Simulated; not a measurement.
# A free layer of Ta2CCl2, part 3 of 4

This session takes Ta2CCl2 and sets out to strain the sheet in its plane.

DFT PBE+D3(BJ), scalar-relativistic, plane waves, PAW. Earlier steps stand in the parts before.

### Step 4. -2 % Strain along x, y held

input.yaml

```yaml
crystal:
  lattice:
    - [3.2199705994, 0.0, 0.0]
    - [-1.6099852997, 2.8454860598, 0.0]
    - [0.0, 0.0, 36.1468946536]
  atoms:
    - { symbol: Ta, position: [0.3333333333, 0.6666666667, 0.5000147368] }
    - { symbol: Ta, position: [0.6666666667, 0.3333333333, 0.4405916508] }
    - { symbol: C, position: [0.0, 0.0, 0.4703031938] }
    - { symbol: Cl, position: [0.6666666667, 0.3333333333, 0.5501567727] }
    - { symbol: Cl, position: [0.3333333333, 0.6666666667, 0.3904496149] }
  periodic: [true, true, false]
basis:
  ecutwfc: 420
kpoints:
  mp_grid: { grid: [12, 12, 1] }
  band_path:
    path:
      - [0, 0, 0]
      - [0.5, 0, 0]
      - [0.3333333333333, 0.3333333333333, 0]
      - [0, 0, 0]
    npoints: 8
hamiltonian:
  xc: pbe
  dispersion: d3bj
scf:
  occupations: { method: gaussian, width: 0.1 }
output:
  forces: true
  stress: true
  eigenvalues: true
  write_density: true
  write_potential: true
  elf: true
  volumetric_format: npy
relax:
  adjacent_minimum: "off"
  f_tol: 0.01
  max_steps: 40
```

Started as:

```sh
$ dft run input.yaml --threads 1 --pin off --max-ram 3072MiB --backend cpu --events-out ev --progress --plain --runs-dir out
```

Standard output:

```text
Warning: output.stress: scf.convergence.dr2_threshold = 1e-7 eV (the SCF's general default) is looser than the 5e-10 eV advised for a printed stress (1e-10 eV for each atom of the cell: 5). What an SCF threshold leaves in a stress goes as its square root, and in the free energy as the threshold itself, and one threshold admits the most on a small cell: of the crystals measured, under no hybrid functional and no lock of the moments, on runs that ended without the residual-converged pass, on stresses that held no estimate of that error, the worst erred by over 100 MPa in a component at 1e-7 eV an atom and by under 5 at 1e-10. Every solve of this run answers to scf.convergence.dr2_threshold, and the tensor of one is reported: a single SCF on the reported geometry and on this run's grids (its basis.xc_grid and basis.ecutrho_ratio typed), with scf.convergence.dr2_threshold at 5e-10 eV or tighter, prints it and tightens no other solve. Else set scf.convergence.dr2_threshold to 5e-10 eV or tighter. The threshold is an SCF's pass mark: one that does not reach it within its budget of iterations ends unconverged, or closes short of it on a stop that the run arms, and scf.convergence.dr2_threshold's page says what that costs each kind of run
Warning: RAYON_NUM_THREADS=1 ignored (pool sized by the plan → 1); use --threads N
Engine: dft, aarch64-unknown-linux-gnu
Pseudopotentials: kind: paw
Pseudopotential: Ta, paw, valence charge 13, recommended cutoff 420 eV (normal), Ta.paw
Pseudopotential: C, paw, valence charge 4, recommended cutoff 420 eV (normal), C.paw
Pseudopotential: Cl, paw, valence charge 7, recommended cutoff 420 eV (normal), Cl.paw
Functional definition: PBE
  parameter kappa = 0.804
  parameter beta = 0.06672455060314922
  exchange = pbe_x(kappa = kappa, mu = beta*pi^2/3)
  correlation = pbe_c(beta = beta)
Crystal: 5 atoms, lattice volume = 331.192 Å³
Basis set: ecut = 420 eV, 6601 PW (Γ), exchange–correlation on 48×48×486 points (8 copies of the dense FFT grid, shifted against one another)
Bands: 27, of which v1, the nominal top of the filled ones, is band 22 counted from 1 (21 counted from 0)
Symmetry: 4 space group operations
Space group: C2/m (ITA 12), of the structure as read, at distance tolerance 6.9e-5 Å
k-points: 43 of 144
Non-local potential: Ta, projectors of the file, l = 0: 3, l = 1: 2, l = 2: 2, l = 3: 1
Non-local potential: C, projectors of the file, l = 0: 2, l = 1: 2, l = 2: 1
Non-local potential: Cl, projectors of the file, l = 0: 2, l = 1: 2, l = 2: 2
PAW form: soft (Blöchl's): semilocal exchange-correlation on the pseudo side does not see the compensation charge
PAW one-centre angular grid: Ta, 590 points (default); XC on 64 Gauss nodes
PAW one-centre angular grid: C, 110 points (default); XC on 64 Gauss nodes
PAW one-centre angular grid: Cl, 110 points (default); XC on 64 Gauss nodes
Initial density: superposition of atomic densities (neutral atoms: chi_scale 0, normalization atom), corrected by the library's trained network
Initial wavefunctions: pseudopotential atomic-orbital guess
Functional: x = pbe(κ = 0.804, μ = 0.2195149727645171), c = pbe(β = 0.06672455060314922)
SCF iter   1: F=—  HF=-22280.593877 eV  |F-HF|=—  |Δ(HF+E_count)|=         —  Δρ=4.46e-3  dr2=5.79e-1  ethr=1.77e-3  ⟨swp⟩=12.7  Hψ=9121  notcnv=0
preconditioner: auto → LDOS  [metal: Δε(μ)=0.034 eV  Ē_g=9.281 eV  σ=0.100 eV  W_gap=0.19  n_scr=22 (ndim 8)  ℏωp=10.8 eV  f_vac=0.743  D(μ)=1.26/eV (n_scr^D=8)  β→1.0]
SCF iter   2: F=—  HF=-22280.538433 eV  |F-HF|=—  |Δ(HF+E_count)|=   5.54e-2  Δρ=4.16e-3  dr2=2.18e-1  ethr=1.32e-3  ⟨swp⟩=4.0  Hψ=2519  notcnv=0  defer=26
SCF iter   3: F=—  HF=-22280.496407 eV  |F-HF|=—  |Δ(HF+E_count)|=   4.20e-2  Δρ=9.61e-4  dr2=7.10e-3  ethr=4.95e-4  ⟨swp⟩=3.1  Hψ=2261  notcnv=0  defer=26
SCF iter   4: F=—  HF=-22280.495303 eV  |F-HF|=—  |Δ(HF+E_count)|=   1.10e-3  Δρ=2.42e-4  dr2=1.99e-4  ethr=1.61e-5  ⟨swp⟩=3.7  Hψ=2928  notcnv=0  defer=26
SCF iter   5: F=—  HF=-22280.495386 eV  |F-HF|=—  |Δ(HF+E_count)|=   8.22e-5  Δρ=8.42e-5  dr2=2.48e-5  ethr=4.52e-7  ⟨swp⟩=3.4  Hψ=2749  notcnv=0  defer=26
SCF iter   6: F=—  HF=-22280.495390 eV  |F-HF|=—  |Δ(HF+E_count)|=   4.68e-6  Δρ=3.05e-5  dr2=3.92e-6  ethr=5.63e-8  ⟨swp⟩=3.3  Hψ=2300  notcnv=0  defer=26
SCF iter   7: F=-22280.495390 eV  HF=-22280.495390 eV  |F-HF|=1.56e-7  |Δ(HF+E_count)|=   1.62e-7  Δρ=6.89e-6  dr2=1.41e-7  ethr=5.68e-9  ⟨swp⟩=28.4  Hψ=16374  notcnv=0
SCF 1 converged in 7 iterations: F = -22280.495390 eV  dr2 = 1.41e-7
relax step   1: F+E_penalty+E_count = -22280.49539031 eV  Δ(F+E_penalty+E_count) = +0.000e0 eV  max|allowed force component| = 2.545e-1 eV/Å  Δτ_max = 0.0000 Å  (7 SCF iters, dr2 threshold 2.50e-6 eV, accepted)
Initial density: handed on by an earlier stage of this run
Initial wavefunctions: those handed on with the density
iter 1 solved again at ethr=5.52e-5 eV; its pass at ethr=3.10e-3 eV (dr2=2.43e-2 eV) is discarded
SCF iter   1: F=—  HF=-22280.498787 eV  |F-HF|=—  |Δ(HF+E_count)|=         —  Δρ=2.05e-3  dr2=2.32e-2  ethr=5.52e-5  ⟨swp⟩=3.2  Hψ=4893  notcnv=0  defer=28
preconditioner: auto → LDOS  [metal: Δε(μ)=0.044 eV  Ē_g=9.388 eV  σ=0.100 eV  W_gap=0.24  n_scr=22 (ndim 8)  ℏωp=10.8 eV  f_vac=0.742  D(μ)=1.23/eV (n_scr^D=8)  β→1.0]
SCF iter   2: F=—  HF=-22280.498401 eV  |F-HF|=—  |Δ(HF+E_count)|=   3.86e-4  Δρ=1.57e-3  dr2=1.67e-2  ethr=5.27e-5  ⟨swp⟩=3.0  Hψ=2253  notcnv=0  defer=28
SCF iter   3: F=—  HF=-22280.495381 eV  |F-HF|=—  |Δ(HF+E_count)|=   3.02e-3  Δρ=4.13e-4  dr2=7.96e-4  ethr=3.80e-5  ⟨swp⟩=2.2  Hψ=1773  notcnv=0  defer=28
SCF iter   4: F=—  HF=-22280.495263 eV  |F-HF|=—  |Δ(HF+E_count)|=   1.18e-4  Δρ=7.24e-5  dr2=1.37e-5  ethr=1.81e-6  ⟨swp⟩=3.9  Hψ=2612  notcnv=0  defer=28
iter 5 did not close the SCF: its close was put off until two iterations running show no level that it waits for move by more than its bar (scf_convergence_deferred on its scf_iter line)
SCF iter   5: F=-22280.495270 eV  HF=-22280.495270 eV  |F-HF|=5.36e-7  |Δ(HF+E_count)|=   6.68e-6  Δρ=2.34e-5  dr2=1.76e-6  ethr=9.20e-9  ⟨swp⟩=30.8  Hψ=19118  notcnv=0
iter 6 did not close the SCF: its close was put off until two iterations running show no level that it waits for move by more than its bar (scf_convergence_deferred on its scf_iter line)
SCF iter   6: F=-22280.495271 eV  HF=-22280.495271 eV  |F-HF|=2.24e-7  |Δ(HF+E_count)|=   9.64e-7  Δρ=6.42e-6  dr2=1.08e-7  ethr=4.00e-9  ⟨swp⟩=15.2  Hψ=13587  notcnv=0
SCF iter   7: F=-22280.495271 eV  HF=-22280.495271 eV  |F-HF|=3.77e-8  |Δ(HF+E_count)|=   2.18e-7  Δρ=2.04e-6  dr2=8.83e-9  ethr=2.45e-10  ⟨swp⟩=13.6  Hψ=12665  notcnv=0
SCF 2 converged in 7 iterations: F = -22280.495271 eV  dr2 = 8.83e-9
relax step   2: F+E_penalty+E_count = -22280.49527086 eV  Δ(F+E_penalty+E_count) = +1.194e-4 eV  max|allowed force component| = 3.765e-1 eV/Å  Δτ_max = 0.0513 Å  (7 SCF iters, dr2 threshold 4.05e-6 eV, rejected (line search))
SCF iter   1: F=—  HF=-22280.500462 eV  |F-HF|=—  |Δ(HF+E_count)|=         —  Δρ=2.10e-3  dr2=2.38e-2  ethr=5.27e-4  ⟨swp⟩=4.6  Hψ=3020  notcnv=0  defer=27
preconditioner: auto → LDOS  [insulator: Δε(μ)=0.208 eV  Ē_g=9.464 eV  σ=0.100 eV  W_gap=0.52  n_scr=22 (ndim 8)  ℏωp=10.8 eV  f_vac=0.745  D(μ)=1.27/eV (n_scr^D=8)  ε∞_Penn≈2.3  β→1.0]
SCF iter   2: F=—  HF=-22280.498279 eV  |F-HF|=—  |Δ(HF+E_count)|=   2.18e-3  Δρ=1.52e-3  dr2=1.52e-2  ethr=5.41e-5  ⟨swp⟩=4.2  Hψ=3050  notcnv=0  defer=26
SCF iter   3: F=—  HF=-22280.495420 eV  |F-HF|=—  |Δ(HF+E_count)|=   2.86e-3  Δρ=3.38e-4  dr2=5.22e-4  ethr=3.46e-5  ⟨swp⟩=2.4  Hψ=1812  notcnv=0  defer=26
SCF iter   4: F=—  HF=-22280.495329 eV  |F-HF|=—  |Δ(HF+E_count)|=   9.17e-5  Δρ=6.48e-5  dr2=1.08e-5  ethr=1.19e-6  ⟨swp⟩=3.8  Hψ=2526  notcnv=0  defer=26
SCF iter   5: F=—  HF=-22280.495389 eV  |F-HF|=—  |Δ(HF+E_count)|=   6.08e-5  Δρ=2.11e-5  dr2=1.40e-6  ethr=2.46e-8  ⟨swp⟩=3.7  Hψ=2823  notcnv=0  defer=26
SCF iter   6: F=—  HF=-22280.495390 eV  |F-HF|=—  |Δ(HF+E_count)|=   9.11e-7  Δρ=6.01e-6  dr2=1.58e-7  ethr=3.19e-9  ⟨swp⟩=3.3  Hψ=2584  notcnv=0  defer=26
SCF iter   7: F=-22280.495390 eV  HF=-22280.495390 eV  |F-HF|=2.88e-8  |Δ(HF+E_count)|=   8.59e-8  Δρ=2.20e-6  dr2=9.36e-9  ethr=2.27e-10  ⟨swp⟩=26.1  Hψ=15031  notcnv=0
SCF 3 converged in 7 iterations: F = -22280.495390 eV  dr2 = 9.36e-9
relax step   3: F+E_penalty+E_count = -22280.49539037 eV  Δ(F+E_penalty+E_count) = -5.677e-8 eV  max|allowed force component| = 2.547e-1 eV/Å  Δτ_max = 0.0000 Å  (7 SCF iters, accepted)
SCF iter   1: F=—  HF=-22280.500223 eV  |F-HF|=—  |Δ(HF+E_count)|=         —  Δρ=2.09e-3  dr2=2.45e-2  ethr=5.41e-4  ⟨swp⟩=4.5  Hψ=3044  notcnv=0  defer=26
SCF iter   2: F=—  HF=-22280.498920 eV  |F-HF|=—  |Δ(HF+E_count)|=   1.30e-3  Δρ=1.68e-3  dr2=1.94e-2  ethr=5.56e-5  ⟨swp⟩=4.1  Hψ=3048  notcnv=0  defer=28
SCF iter   3: F=—  HF=-22280.495340 eV  |F-HF|=—  |Δ(HF+E_count)|=   3.58e-3  Δρ=4.01e-4  dr2=7.17e-4  ethr=4.42e-5  ⟨swp⟩=2.4  Hψ=1793  notcnv=0  defer=28
SCF iter   4: F=—  HF=-22280.495253 eV  |F-HF|=—  |Δ(HF+E_count)|=   8.75e-5  Δρ=7.45e-5  dr2=1.32e-5  ethr=1.63e-6  ⟨swp⟩=3.9  Hψ=2492  notcnv=0  defer=28
iter 5 did not close the SCF: its close was put off until two iterations running show no level that it waits for move by more than its bar (scf_convergence_deferred on its scf_iter line)
SCF iter   5: F=-22280.495260 eV  HF=-22280.495259 eV  |F-HF|=8.63e-7  |Δ(HF+E_count)|=   6.10e-6  Δρ=2.30e-5  dr2=1.46e-6  ethr=9.22e-9  ⟨swp⟩=30.3  Hψ=18917  notcnv=0
SCF iter   6: F=-22280.495260 eV  HF=-22280.495260 eV  |F-HF|=1.08e-7  |Δ(HF+E_count)|=   1.23e-6  Δρ=6.33e-6  dr2=1.60e-7  ethr=3.32e-9  ⟨swp⟩=15.1  Hψ=13716  notcnv=0
SCF 4 converged in 6 iterations: F = -22280.495260 eV  dr2 = 1.60e-7
relax step   4: F+E_penalty+E_count = -22280.49526032 eV  Δ(F+E_penalty+E_count) = +1.300e-4 eV  max|allowed force component| = 3.772e-1 eV/Å  Δτ_max = 0.0513 Å  (6 SCF iters, dr2 threshold 4.06e-6 eV, rejected (line search))
SCF iter   1: F=—  HF=-22280.504035 eV  |F-HF|=—  |Δ(HF+E_count)|=         —  Δρ=1.16e-3  dr2=7.18e-3  ethr=1.59e-4  ⟨swp⟩=2.3  Hψ=2566  notcnv=0  defer=27
preconditioner: auto → LDOS  [metal: Δε(μ)=0.038 eV  Ē_g=9.414 eV  σ=0.100 eV  W_gap=0.21  n_scr=22 (ndim 8)  ℏωp=10.8 eV  f_vac=0.744  D(μ)=1.22/eV (n_scr^D=8)  β→1.0]
SCF iter   2: F=—  HF=-22280.503617 eV  |F-HF|=—  |Δ(HF+E_count)|=   4.18e-4  Δρ=9.26e-4  dr2=5.74e-3  ethr=1.63e-5  ⟨swp⟩=4.0  Hψ=3032  notcnv=0  defer=26
SCF iter   3: F=—  HF=-22280.502554 eV  |F-HF|=—  |Δ(HF+E_count)|=   1.06e-3  Δρ=2.06e-4  dr2=1.88e-4  ethr=1.30e-5  ⟨swp⟩=2.5  Hψ=1759  notcnv=0  defer=26
SCF iter   4: F=—  HF=-22280.502516 eV  |F-HF|=—  |Δ(HF+E_count)|=   3.77e-5  Δρ=3.92e-5  dr2=3.61e-6  ethr=4.27e-7  ⟨swp⟩=3.9  Hψ=2587  notcnv=0  defer=26
SCF iter   5: F=—  HF=-22280.502574 eV  |F-HF|=—  |Δ(HF+E_count)|=   5.73e-5  Δρ=1.17e-5  dr2=3.46e-7  ethr=8.21e-9  ⟨swp⟩=3.5  Hψ=2745  notcnv=0  defer=26
SCF iter   6: F=-22280.502574 eV  HF=-22280.502574 eV  |F-HF|=3.34e-8  |Δ(HF+E_count)|=   4.96e-7  Δρ=3.56e-6  dr2=5.60e-8  ethr=2.27e-10  ⟨swp⟩=25.7  Hψ=15475  notcnv=0
SCF 5 converged in 6 iterations: F = -22280.502574 eV  dr2 = 5.60e-8
relax step   5: F+E_penalty+E_count = -22280.50257414 eV  Δ(F+E_penalty+E_count) = -7.184e-3 eV  max|allowed force component| = 2.612e-2 eV/Å  Δτ_max = 0.0250 Å  (6 SCF iters, accepted)
SCF iter   1: F=—  HF=-22280.502828 eV  |F-HF|=—  |Δ(HF+E_count)|=         —  Δρ=2.30e-4  dr2=2.43e-4  ethr=1.22e-5  ⟨swp⟩=2.0  Hψ=2393  notcnv=0  defer=11
preconditioner: auto → LDOS  [metal: Δε(μ)=0.037 eV  Ē_g=9.420 eV  σ=0.100 eV  W_gap=0.21  n_scr=22 (ndim 8)  ℏωp=10.8 eV  f_vac=0.744  D(μ)=1.22/eV (n_scr^D=8)  β→1.0]
SCF iter   2: F=—  HF=-22280.502777 eV  |F-HF|=—  |Δ(HF+E_count)|=   5.09e-5  Δρ=1.11e-4  dr2=9.52e-5  ethr=5.53e-7  ⟨swp⟩=4.3  Hψ=3025  notcnv=0  defer=11
SCF iter   3: F=—  HF=-22280.502817 eV  |F-HF|=—  |Δ(HF+E_count)|=   3.98e-5  Δρ=3.34e-5  dr2=6.79e-6  ethr=2.16e-7  ⟨swp⟩=2.8  Hψ=1962  notcnv=0  defer=11
SCF iter   4: F=—  HF=-22280.502816 eV  |F-HF|=—  |Δ(HF+E_count)|=   1.08e-6  Δρ=6.85e-6  dr2=1.07e-7  ethr=1.54e-8  ⟨swp⟩=3.7  Hψ=2551  notcnv=0  defer=11
SCF iter   5: F=-22280.502816 eV  HF=-22280.502816 eV  |F-HF|=1.38e-8  |Δ(HF+E_count)|=   9.69e-8  Δρ=2.24e-6  dr2=1.63e-8  ethr=2.27e-10  ⟨swp⟩=23.8  Hψ=14715  notcnv=0
SCF 6 converged in 5 iterations: F = -22280.502816 eV  dr2 = 1.63e-8
relax step   6: F+E_penalty+E_count = -22280.50281567 eV  Δ(F+E_penalty+E_count) = -2.415e-4 eV  max|allowed force component| = 1.690e-2 eV/Å  Δτ_max = 0.0082 Å  (5 SCF iters, accepted)
SCF iter   1: F=—  HF=-22280.502833 eV  |F-HF|=—  |Δ(HF+E_count)|=         —  Δρ=4.26e-5  dr2=1.89e-5  ethr=1.28e-7  ⟨swp⟩=3.2  Hψ=2874  notcnv=0
preconditioner: auto → LDOS  [metal: Δε(μ)=0.039 eV  Ē_g=9.419 eV  σ=0.100 eV  W_gap=0.21  n_scr=22 (ndim 8)  ℏωp=10.8 eV  f_vac=0.744  D(μ)=1.22/eV (n_scr^D=8)  β→1.0]
SCF iter   2: F=—  HF=-22280.502837 eV  |F-HF|=—  |Δ(HF+E_count)|=   3.25e-6  Δρ=3.03e-5  dr2=9.03e-6  ethr=4.29e-8  ⟨swp⟩=2.9  Hψ=2394  notcnv=0
SCF iter   3: F=—  HF=-22280.502835 eV  |F-HF|=—  |Δ(HF+E_count)|=   1.45e-6  Δρ=6.76e-6  dr2=3.28e-7  ethr=2.05e-8  ⟨swp⟩=2.6  Hψ=1867  notcnv=0
SCF iter   4: F=-22280.502835 eV  HF=-22280.502835 eV  |F-HF|=2.36e-8  |Δ(HF+E_count)|=   7.83e-9  Δρ=1.45e-6  dr2=5.43e-9  ethr=2.27e-10  ⟨swp⟩=21.7  Hψ=14489  notcnv=0
SCF 7 converged in 4 iterations: F = -22280.502835 eV  dr2 = 5.43e-9
relax step   7: F+E_penalty+E_count = -22280.50283516 eV  Δ(F+E_penalty+E_count) = -1.949e-5 eV  max|allowed force component| = 1.319e-3 eV/Å  Δτ_max = 0.0013 Å  (4 SCF iters, accepted)
NSCF: frozen V_eff on 25 k-points
SCF converged after 4 iterations
Free energy (F): -22280.502835 eV
Harris-Foulkes:  -22280.502835 eV  (|F-HF|=2.36e-8)
Internal energy: -22280.496755 eV  (E = F + TS)
E sigma→0 (E₀):  -22280.499795 eV
Entropy (-TS):   -0.006080 eV (-1.216 meV/atom)
Fermi energy:    -3.613048 eV
--- Per-component energies (eV) ---
  E_band       = -1074.588138
  E_kinetic    = 1151.252386
  E_local      = -132610.892018  (includes V_loc(G=0)·N_el)
  E_nonlocal   = 113.957495
  E_hartree    = 65607.391446
  E_xc         = -702.316194
  E_vxc        = -715.975478  (∫ρ·V_xc dr)
  E_paw        = -18211.894844  (= ΣΔE_a)
  E_vpaw       = -227.706227  (= ΣTr[D̂ρ^β])
  E_aug_tail   = 0.000447  (compensation charges beyond the density's cutoff)
  E_ewald      = 62373.583833
  E_disp       = -1.579305  (pairwise vdW)
  E_smearing   = -0.006080  (= −TS)
  E_closure    = -0.000000  (closes the sum)
  Σ components = -22280.502835   (vs F -22280.502835, Δ=0.00e0)
--- Forces (eV/Å), atoms counted from 1 ---
  atom   1  Ta     0.00000000    -0.00131934     0.00013864
  atom   2  Ta     0.00000000     0.00131934    -0.00013864
  atom   3  C      0.00000000     0.00000000     0.00000000
  atom   4  Cl     0.00000000     0.00028522    -0.00027387
  atom   5  Cl     0.00000000    -0.00028522     0.00027387
  max |Σ_I F_I| component: 0.00e0 eV/Å
--- 2D stress c σ (N/m, compression-positive) ---
        4.143088       0.000000       0.000000
        0.000000       0.853428       0.000000
        0.000000       0.000000       0.000000
  P = ½ c Tr σ = 2.4983 N/m
--- Band table (eV; the first three rows and the last of 43) ---
  k-point 0: bands = ["-72.6399", "-72.5643", "-39.6267", "-39.0916", "-39.0621", "-38.9769", "-38.9413", "-38.9180", "-21.9899", "-21.8849", "-17.0555", "-12.2951", "-10.1435", "-9.7892", "-9.6103", "-8.8745", "-8.0877", "-7.9516", "-7.3071", "-7.1862", "-5.4737", "-5.2314", "-4.2408", "-2.5308", "-2.4739", "-2.3074", "-1.9015"]
  k-point 1: bands = ["-72.6376", "-72.5641", "-39.6192", "-39.1398", "-39.0733", "-38.9827", "-38.9399", "-38.9185", "-21.9303", "-21.8370", "-16.9835", "-12.1445", "-10.5342", "-9.5442", "-9.4191", "-8.9415", "-8.3423", "-8.0021", "-7.7905", "-7.3332", "-5.6027", "-5.0504", "-4.2012", "-2.7915", "-2.4482", "-2.0327", "-1.6883"]
  k-point 2: bands = ["-72.6310", "-72.5638", "-39.6006", "-39.2428", "-39.1023", "-39.0308", "-38.9291", "-38.9213", "-21.7666", "-21.7027", "-16.7893", "-11.7523", "-10.9127", "-9.3948", "-9.3848", "-9.1140", "-8.7781", "-8.6256", "-8.1557", "-7.6112", "-6.0823", "-4.5974", "-4.0685", "-3.0279", "-2.3425", "-1.9533", "-1.1747"]
  k-point 42: bands = ["-72.5926", "-72.5695", "-39.5617", "-39.4809", "-39.3672", "-39.0814", "-39.0361", "-38.9732", "-21.0313", "-21.0253", "-15.9609", "-11.4191", "-11.1536", "-10.4397", "-10.3207", "-9.8551", "-9.7203", "-9.1308", "-8.9613", "-8.4960", "-5.6049", "-5.1417", "-2.3227", "-1.8467", "-1.7434", "-0.5241", "-0.2115"]
--- Relaxed structure (7 steps of the walk, 5 accepted, 0 SCFs on fresh bases) ---
  F+E_penalty+E_count = -22280.50283516 eV   max|allowed force component| = 1.319e-3 eV/Å
  cell:  # Å, volume = 331.1916 Å³
    - [3.2199705994, 0.0, 0.0]
    - [-1.6099852997, 2.8454860598, 0.0]
    - [0.0, 0.0, 36.1468946536]
  atoms:
    - { symbol: Ta, position: [0.33204200900865244, 0.664084018017305, 0.5003473486309717] }
    - { symbol: Ta, position: [0.6679579909913475, 0.33591598198269484, 0.4402590389690281] }
    - { symbol: C, position: [-7.476504384644491e-37, 0.0, 0.4703031938] }
    - { symbol: Cl, position: [0.6630826376956892, 0.32616527539137846, 0.5508266895289181] }
    - { symbol: Cl, position: [0.3369173623043107, 0.6738347246086215, 0.38977969807108187] }
```

Wall time 6.8 min (1 thread of an Arm CPU, shared host); peak memory 0.68 GiB.

Step by step:

| step | energy from step 1 (eV/cell) | largest force component (eV/Å) |
| --- | --- | --- |
| 1 | 0.0000 | 0.2545 |
| 2 | 0.0001 | 0.3765 |
| 3 | 0.0000 | 0.2547 |
| 4 | 0.0001 | 0.3772 |
| 5 | -0.0072 | 0.0261 |
| 6 | -0.0074 | 0.0169 |
| 7 | -0.0074 | 0.0013 |

Step 1 is the start. Steps 2, 4 were tried and not accepted.

From the log: work function 3.61 eV.

From bands.tsv, the levels nearest the Fermi level at the path's corners, in eV from the Fermi level:

```
point  band 19  band 20  band 21  band 22  band 23  band 24  band 25  band 26
    Γ    -3.69    -3.57    -1.86    -1.62    -0.63     1.08     1.14     1.31
    M    -4.72    -4.30    -4.03     1.43     1.61     1.72     2.18     2.32
    K    -5.68    -4.69    -1.06    -0.67    -0.58     1.61     2.17     2.20
    Γ    -3.69    -3.57    -1.86    -1.62    -0.63     1.08     1.14     1.31
```

Axes a, b and c in the maps are those of this run's conventional cell (a, b, c = 5.691, 3.220, 36.147 Å).

Density in a lattice plane of the grid's cell (edges 5.69 and 36.15 Å, at 0.000 of the third edge), which holds Ta and C and Cl.

Values in e/Å³, 12 rows by 6 columns:
```
0.00 0.00 0.00 0.00 0.00 0.00
0.00 0.00 0.00 0.00 0.00 0.00
0.00 0.00 0.00 0.00 0.00 0.00
0.00 0.00 0.00 0.00 0.00 0.00
0.01 0.02 0.01 0.07 0.27 0.06
0.37 0.85 3.13 0.73 0.16 0.25
0.09 0.23 0.68 0.34 1.41 0.20
0.00 0.00 0.01 0.00 0.00 0.00
0.00 0.00 0.00 0.00 0.00 0.00
0.00 0.00 0.00 0.00 0.00 0.00
0.00 0.00 0.00 0.00 0.00 0.00
0.00 0.00 0.00 0.00 0.00 0.00
```
Columns run along the first of these edges and rows up along the second, over one cell in 6 and 12 even steps from the bottom left corner. Atoms in the plane (fractional): Ta at (0.33, 0.50), Ta at (0.67, 0.44), C at (0.00, 0.47), Cl at (0.66, 0.55), Cl at (0.34, 0.39).

ELF in the same plane.

Values, 12 rows by 6 columns:
```
0.00 0.00 0.00 0.00 0.00 0.00
0.00 0.00 0.00 0.00 0.00 0.00
0.00 0.00 0.00 0.00 0.00 0.00
0.00 0.00 0.00 0.00 0.00 0.00
0.01 0.01 0.01 0.50 0.80 0.46
0.64 0.33 0.00 0.34 0.21 0.34
0.12 0.35 0.71 0.22 0.56 0.11
0.00 0.03 0.16 0.04 0.00 0.00
0.00 0.00 0.00 0.00 0.00 0.00
0.00 0.00 0.00 0.00 0.00 0.00
0.00 0.00 0.00 0.00 0.00 0.00
0.00 0.00 0.00 0.00 0.00 0.00
```
Columns run along the first of these edges and rows up along the second, over one cell in 6 and 12 even steps from the bottom left corner. Atoms in the plane (fractional): Ta at (0.33, 0.50), Ta at (0.67, 0.44), C at (0.00, 0.47), Cl at (0.66, 0.55), Cl at (0.34, 0.39).

Both are smooth fields of the valence electrons: close to the nuclei they are not physical.

Outside the cores ELF peaks at 0.90 beside Cl, off the lines to its neighbours, 0.7 Å from Cl; 0.78 in the shell around C, 0.7 Å from C.

[end of part 3 of 4]
